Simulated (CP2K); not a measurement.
# ZnSiH2O at CAM-B3LYP-D3(0)/TZVP-MOLOPT-PBE0-GTH (core potential, admm exchange PBEX, admm type ADMM1, ngrids 5)

What is the energy change on altering one bond length of ZnSiH2O at CAM-B3LYP-D3(0)/TZVP-MOLOPT-PBE0-GTH (core potential, admm exchange PBEX, admm type ADMM1, ngrids 5)? 

Program for the calculation: CP2K 2026.2.

1 further run of the same task is left out (for a known fault of the program).

## Step 1: The system as given

The species is ZnSiH2O (5 atoms), meant as a singlet with charge 0. Geometry: a GFN2-xTB relaxation, a rough one for these elements and not checked as a minimum.

Bond lengths: O1–Si2 1.514 Å, Si2–Zn3 2.512 Å, Si2–H4 1.471 Å, Si2–H5 1.470 Å. Angles: O1–Si2–Zn3 95.5°, O1–Si2–H4 123.3°, O1–Si2–H5 123.2°, Zn3–Si2–H4 96.5°, Zn3–Si2–H5 96.6°, H4–Si2–H5 110.1°.

## Step 2: Energy and gradient at CAM-B3LYP-D3(0)/TZVP-MOLOPT-PBE0-GTH (core potential, admm exchange PBEX, admm type ADMM1, ngrids 5)

The input, run.inp:

```
&FORCE_EVAL
  METHOD QS
  &DFT
    BASIS_SET_FILE_NAME BASIS_MOLOPT_UZH
    BASIS_SET_FILE_NAME BASIS_ADMM_UZH
    POTENTIAL_FILE_NAME POTENTIAL_UZH
    CHARGE 0
    MULTIPLICITY 1
    &QS
      METHOD GPW
      EPS_DEFAULT 1.0E-10
    &END QS
    # real-space grids
    &MGRID
      CUTOFF 500
      REL_CUTOFF 50
      NGRIDS 5
    &END MGRID
    # cluster boundary conditions
    &POISSON
      PERIODIC NONE
      POISSON_SOLVER WAVELET
    &END POISSON
    # self-consistent field
    &SCF
      SCF_GUESS ATOMIC
      EPS_SCF 1.0E-06
      MAX_SCF 40
      &OT ON
        MINIMIZER DIIS
        PRECONDITIONER FULL_SINGLE_INVERSE
      &END OT
      &OUTER_SCF
        EPS_SCF 1.0E-06
        MAX_SCF 5
      &END OUTER_SCF
    &END SCF
    &XC
      &XC_FUNCTIONAL
        &HYB_GGA_XC_CAM_B3LYP
        &END HYB_GGA_XC_CAM_B3LYP
      &END XC_FUNCTIONAL
      # exact exchange
      &HF
        FRACTION 1.0
        &SCREENING
          EPS_SCHWARZ 1.0E-09
          SCREEN_ON_INITIAL_P F
        &END SCREENING
        &INTERACTION_POTENTIAL
          POTENTIAL_TYPE MIX_CL
          SCALE_COULOMB 0.19
          SCALE_LONGRANGE 0.46
          OMEGA 0.33
        &END INTERACTION_POTENTIAL
        &MEMORY
          MAX_MEMORY 1050
        &END MEMORY
      &END HF
      &VDW_POTENTIAL
        POTENTIAL_TYPE PAIR_POTENTIAL
        &PAIR_POTENTIAL
          TYPE DFTD3
          PARAMETER_FILE_NAME dftd3.dat
          REFERENCE_FUNCTIONAL CAMB3LYP
          R_CUTOFF 15
        &END PAIR_POTENTIAL
      &END VDW_POTENTIAL
    &END XC
    &AUXILIARY_DENSITY_MATRIX_METHOD
      ADMM_TYPE ADMM1
      EXCH_CORRECTION_FUNC PBEX
    &END AUXILIARY_DENSITY_MATRIX_METHOD
    # extra output
    &PRINT
      &MOMENTS
        PERIODIC F
        REFERENCE COM
        MAX_MOMENT 1
      &END MOMENTS
      &MO_CUBES
        NLUMO 3
        NHOMO -1
        WRITE_CUBE F
      &END MO_CUBES
      &HIRSHFELD OFF
      &END HIRSHFELD
    &END PRINT
  &END DFT
  &SUBSYS
    &CELL
      ABC [angstrom] 9.8 9.8 9.8
      PERIODIC NONE
    &END CELL
    &COORD
      O      6.227535     4.301500     4.939240
      Si     4.921655     5.048110     4.768950
      Zn     3.572465     3.511060     6.227460
      H      4.074085     4.928940     3.572540
      H      4.603735     6.288940     5.490260
    &END COORD
    &KIND O
      BASIS_SET ORB TZVP-MOLOPT-PBE0-GTH-q6
      BASIS_SET AUX_FIT admm-dz-q6
      POTENTIAL GTH-PBE0-q6
    &END KIND
    &KIND Si
      BASIS_SET ORB TZVP-MOLOPT-PBE0-GTH-q4
      BASIS_SET AUX_FIT admm-dz-q4
      POTENTIAL GTH-PBE0-q4
    &END KIND
    &KIND Zn
      BASIS_SET ORB TZVP-MOLOPT-PBE0-GTH-q12
      BASIS_SET AUX_FIT admm-dz-q12
      POTENTIAL GTH-PBE0-q12
    &END KIND
    &KIND H
      BASIS_SET ORB TZVP-MOLOPT-PBE0-GTH-q1
      BASIS_SET AUX_FIT admm-dz-q1
      POTENTIAL GTH-PBE0-q1
    &END KIND
  &END SUBSYS
  # extra output
  &PRINT
    &FORCES ON
    &END FORCES
  &END PRINT
&END FORCE_EVAL

&GLOBAL
  PROJECT_NAME run
  RUN_TYPE ENERGY_FORCE
  PRINT_LEVEL MEDIUM
&END GLOBAL
```

Started as:

```sh
$ OMP_NUM_THREADS=1 cp2k.psmp run.inp > run.out
```

Log:

```text
CP2K| version string:                                       CP2K version 2026.2
[...]
 GLOBAL| Method name                                                        CP2K
[...]
 GLOBAL| Run type                                                   ENERGY_FORCE
[...]
 DFT| Spin restricted Kohn-Sham (RKS) calculation                            RKS
 DFT| Multiplicity                                                             1
[...]
 DFT| Charge                                                                   0
[...]
 FUNCTIONAL| HYB_GGA_XC_CAM_B3LYP:
[...]
 QS| Method:                                                                 GPW
[...]
 QS| Density cutoff [a.u.]:                                                250.0
[...]
 QS| Relative density cutoff [a.u.]:                                        25.0
[...]
                             - Atoms:                                          5
[...]
                             - Spherical basis functions:                     80
[...]
 Number of electrons:                                                         24
[...]
     1 OT DIIS     0.80E-01    5.9     0.18287708       -79.9221243144 -7.99E+01
[...]
     6 OT DIIS     0.80E-01    5.0     0.00000060       -82.4772481427 -2.37E-10
  *** SCF run converged in     6 steps ***
[...]
  Overlap energy of the core charge distribution:               0.00000020509275
  Self energy of the core charge distribution:               -134.19353308862625
  Core Hamiltonian energy:                                     40.18327411070972
  Hartree energy:                                              25.75430010829030
  Exchange-correlation energy:                                -10.21735193325037
  Hartree-Fock Exchange energy:                                -4.00058486583855
  Dispersion energy:                                           -0.00335267907578
  Total energy:                                               -82.47724814269814
[...]
                     Mulliken Population Analysis
 #  Atom  Element  Kind  Atomic population                           Net charge
       1     O        1          6.621905                             -0.621905
       2     Si       2          3.279213                              0.720787
       3     Zn       3         11.808664                              0.191336
       4     H        4          1.145199                             -0.145199
       5     H        4          1.145019                             -0.145019
 # Total charge                             24.000000                 -0.000000
[...]
  Dipole moment [Debye]
    X= -0.4103048E+01 Y=  0.4571675E-01 Z=  0.1093565E+01  Total=      4.2465254
[...]
 HOMO - LUMO gap [eV] :    5.852748
 ENERGY| Total FORCE_EVAL ( QS ) energy [hartree]            -82.477248142745751
 FORCES| Atomic forces [hartree/bohr]
 FORCES|   Atom     x               y               z               |f|
 FORCES|      1  8.91130677E-03 -4.64449840E-03  2.03502861E-03   1.02530042E-02
 FORCES|      2  9.16349421E-05  1.26483672E-02 -9.26313445E-03   1.56778586E-02
 FORCES|      3 -5.64590401E-03 -6.05708813E-03  4.74365734E-03   9.54289441E-03
 FORCES|      4 -2.89660524E-03 -1.18792923E-03 -8.51582325E-04   3.24448613E-03
 FORCES|      5 -2.17094873E-03  1.33126590E-03  2.46206524E-03   3.54218189E-03
 FORCES| Sum    -1.71051627E-03  2.09011736E-03 -8.73965581E-04
 FORCES| Total atomic force                                       2.83870962E-03
[...]
```

Run time: 4 min. Hardware: 1 thread of Arm Neoverse V2, shared host; peak memory 1.1 GiB.

## Step 3: The distorted shape

The input, mol.inp:

```
&GLOBAL
  PROJECT_NAME mol
  RUN_TYPE ENERGY_FORCE
  PRINT_LEVEL MEDIUM
&END
&FORCE_EVAL
  METHOD QUICKSTEP
  &DFT
    BASIS_SET_FILE_NAME BASIS_MOLOPT_UZH
    BASIS_SET_FILE_NAME BASIS_ADMM_UZH
    POTENTIAL_FILE_NAME POTENTIAL_UZH
    # Quickstep
    &QS
      METHOD GPW
      EPS_DEFAULT 1.0E-10
    &END
    &MGRID
      CUTOFF 500
      REL_CUTOFF 50
      NGRIDS 5
    &END
    # cluster boundary conditions
    &POISSON
      PERIODIC NONE
      POISSON_SOLVER WAVELET
    &END
    &SCF
      SCF_GUESS ATOMIC
      EPS_SCF 1.0E-06
      MAX_SCF 40
      &OT
        MINIMIZER DIIS
        PRECONDITIONER FULL_SINGLE_INVERSE
      &END
      &OUTER_SCF
        EPS_SCF 1.0E-06
        MAX_SCF 5
      &END
    &END
    # exchange and correlation
    &XC
      &XC_FUNCTIONAL
        &HYB_GGA_XC_CAM_B3LYP
        &END
      &END
      &HF
        FRACTION 1.0
        &SCREENING
          EPS_SCHWARZ 1.0E-09
        &END
        &INTERACTION_POTENTIAL
          POTENTIAL_TYPE MIX_CL
          SCALE_COULOMB 0.19
          SCALE_LONGRANGE 0.46
          OMEGA 0.33
        &END
        &MEMORY
          MAX_MEMORY 1050
        &END
      &END
      &VDW_POTENTIAL
        POTENTIAL_TYPE PAIR_POTENTIAL
        &PAIR_POTENTIAL
          TYPE DFTD3
          PARAMETER_FILE_NAME dftd3.dat
          REFERENCE_FUNCTIONAL CAMB3LYP
          R_CUTOFF 15
        &END
      &END
    &END
    &AUXILIARY_DENSITY_MATRIX_METHOD
      ADMM_TYPE ADMM1
      EXCH_CORRECTION_FUNC PBEX
    &END
    &PRINT
      &MOMENTS
        PERIODIC F
        REFERENCE COM
        MAX_MOMENT 1
      &END
      &MO_CUBES
        NLUMO 3
        NHOMO -1
        WRITE_CUBE F
      &END
      &HIRSHFELD OFF
      &END
    &END
  &END
  &SUBSYS
    # box in angstrom
    &CELL
      ABC 10 10 10
      PERIODIC NONE
    &END
    &COORD
      O      6.327535     4.277438     5.039240
      Si     5.021655     5.024048     4.868950
      Zn     3.672465     3.486998     6.327460
      H      4.174085     4.904878     3.672540
      H      4.640162     6.513002     5.734498
    &END
    &KIND O
      BASIS_SET ORB TZVP-MOLOPT-PBE0-GTH-q6
      BASIS_SET AUX_FIT admm-dz-q6
      POTENTIAL GTH-PBE0-q6
    &END
    &KIND Si
      BASIS_SET ORB TZVP-MOLOPT-PBE0-GTH-q4
      BASIS_SET AUX_FIT admm-dz-q4
      POTENTIAL GTH-PBE0-q4
    &END
    &KIND Zn
      BASIS_SET ORB TZVP-MOLOPT-PBE0-GTH-q12
      BASIS_SET AUX_FIT admm-dz-q12
      POTENTIAL GTH-PBE0-q12
    &END
    &KIND H
      BASIS_SET ORB TZVP-MOLOPT-PBE0-GTH-q1
      BASIS_SET AUX_FIT admm-dz-q1
      POTENTIAL GTH-PBE0-q1
    &END
  &END
  # extra output
  &PRINT
    &FORCES ON
    &END
  &END
&END
```

Started as:

```sh
$ OMP_NUM_THREADS=1 cp2k.psmp -i mol.inp -o mol.out
```

Log (excerpt; [...] marks lines left out):

```text
CP2K| version string:                                       CP2K version 2026.2
[...]
 GLOBAL| Method name                                                        CP2K
[...]
 GLOBAL| Run type                                                   ENERGY_FORCE
[...]
 DFT| Spin restricted Kohn-Sham (RKS) calculation                            RKS
 DFT| Multiplicity                                                             1
[...]
 DFT| Charge                                                                   0
[...]
 FUNCTIONAL| HYB_GGA_XC_CAM_B3LYP:
[...]
 QS| Method:                                                                 GPW
[...]
 QS| Density cutoff [a.u.]:                                                250.0
[...]
 QS| Relative density cutoff [a.u.]:                                        25.0
[...]
                             - Atoms:                                          5
[...]
                             - Spherical basis functions:                     80
[...]
 Number of electrons:                                                         24
[...]
     1 OT DIIS     0.80E-01    5.9     0.18820700       -79.9020511494 -7.99E+01
[...]
     8 OT DIIS     0.80E-01    5.0     0.00000058       -82.4599120521 -1.11E-10
  *** SCF run converged in     8 steps ***
[...]
  Overlap energy of the core charge distribution:               0.00000018583142
  Self energy of the core charge distribution:               -134.19353308862625
  Core Hamiltonian energy:                                     40.03208763971062
  Hartree energy:                                              25.86210739839704
  Exchange-correlation energy:                                -10.17494441370686
  Hartree-Fock Exchange energy:                                -3.98246891474355
  Dispersion energy:                                           -0.00316085894096
  Total energy:                                               -82.45991205207852
[...]
                     Mulliken Population Analysis
 #  Atom  Element  Kind  Atomic population                           Net charge
       1     O        1          6.612271                             -0.612271
       2     Si       2          3.309676                              0.690324
[...]
  Dipole moment [Debye]
    X= -0.4074852E+01 Y= -0.4407145E+00 Z=  0.8932506E+00  Total=      4.1948240
[...]
 HOMO - LUMO gap [eV] :    5.779501
 ENERGY| Total FORCE_EVAL ( QS ) energy [hartree]            -82.459912052113680
[...]
```

Run time: 4.2 min. Hardware: 1 thread of Arm Neoverse V2, shared host; peak memory 1.1 GiB.

## Step 4: What came out

Level: CAM-B3LYP-D3(0)/TZVP-MOLOPT-PBE0-GTH (core potential, admm exchange PBEX, admm type ADMM1, ngrids 5).

| quantity | value |
| --- | --- |
| first shape: total energy | -82.47725 Eh |
| first shape: dipole moment | 4.25 D |
| first shape: HOMO energy | -8.51 eV |
| first shape: LUMO energy | -2.66 eV |
| first shape: HOMO–LUMO gap | 5.85 eV |
| first shape: dispersion energy | -8.80 kJ/mol |
| first shape: largest force on an atom | 0.806 eV/Å |
| distorted shape: total energy | -82.45991 Eh |
| distorted shape: dipole moment | 4.19 D |
| distorted shape: HOMO energy | -8.57 eV |
| distorted shape: LUMO energy | -2.79 eV |
| distorted shape: HOMO–LUMO gap | 5.78 eV |
| distorted shape: dispersion energy | -8.30 kJ/mol |
| distorted shape: largest force on an atom | 2.847 eV/Å |
| energy change with the Si2–H5 bond stretched from 1.470 to 1.764 Å | 0.472 eV |

With the Si2–H5 bond stretched from 1.470 to 1.764 Å the energy rises by 0.47 eV (45.5 kJ/mol). The first shape isn't relaxed at this level, so the change isn't measured from a minimum. The largest force (first shape) is 0.81 eV/Å: the shape isn't a stationary point for this species at this level.
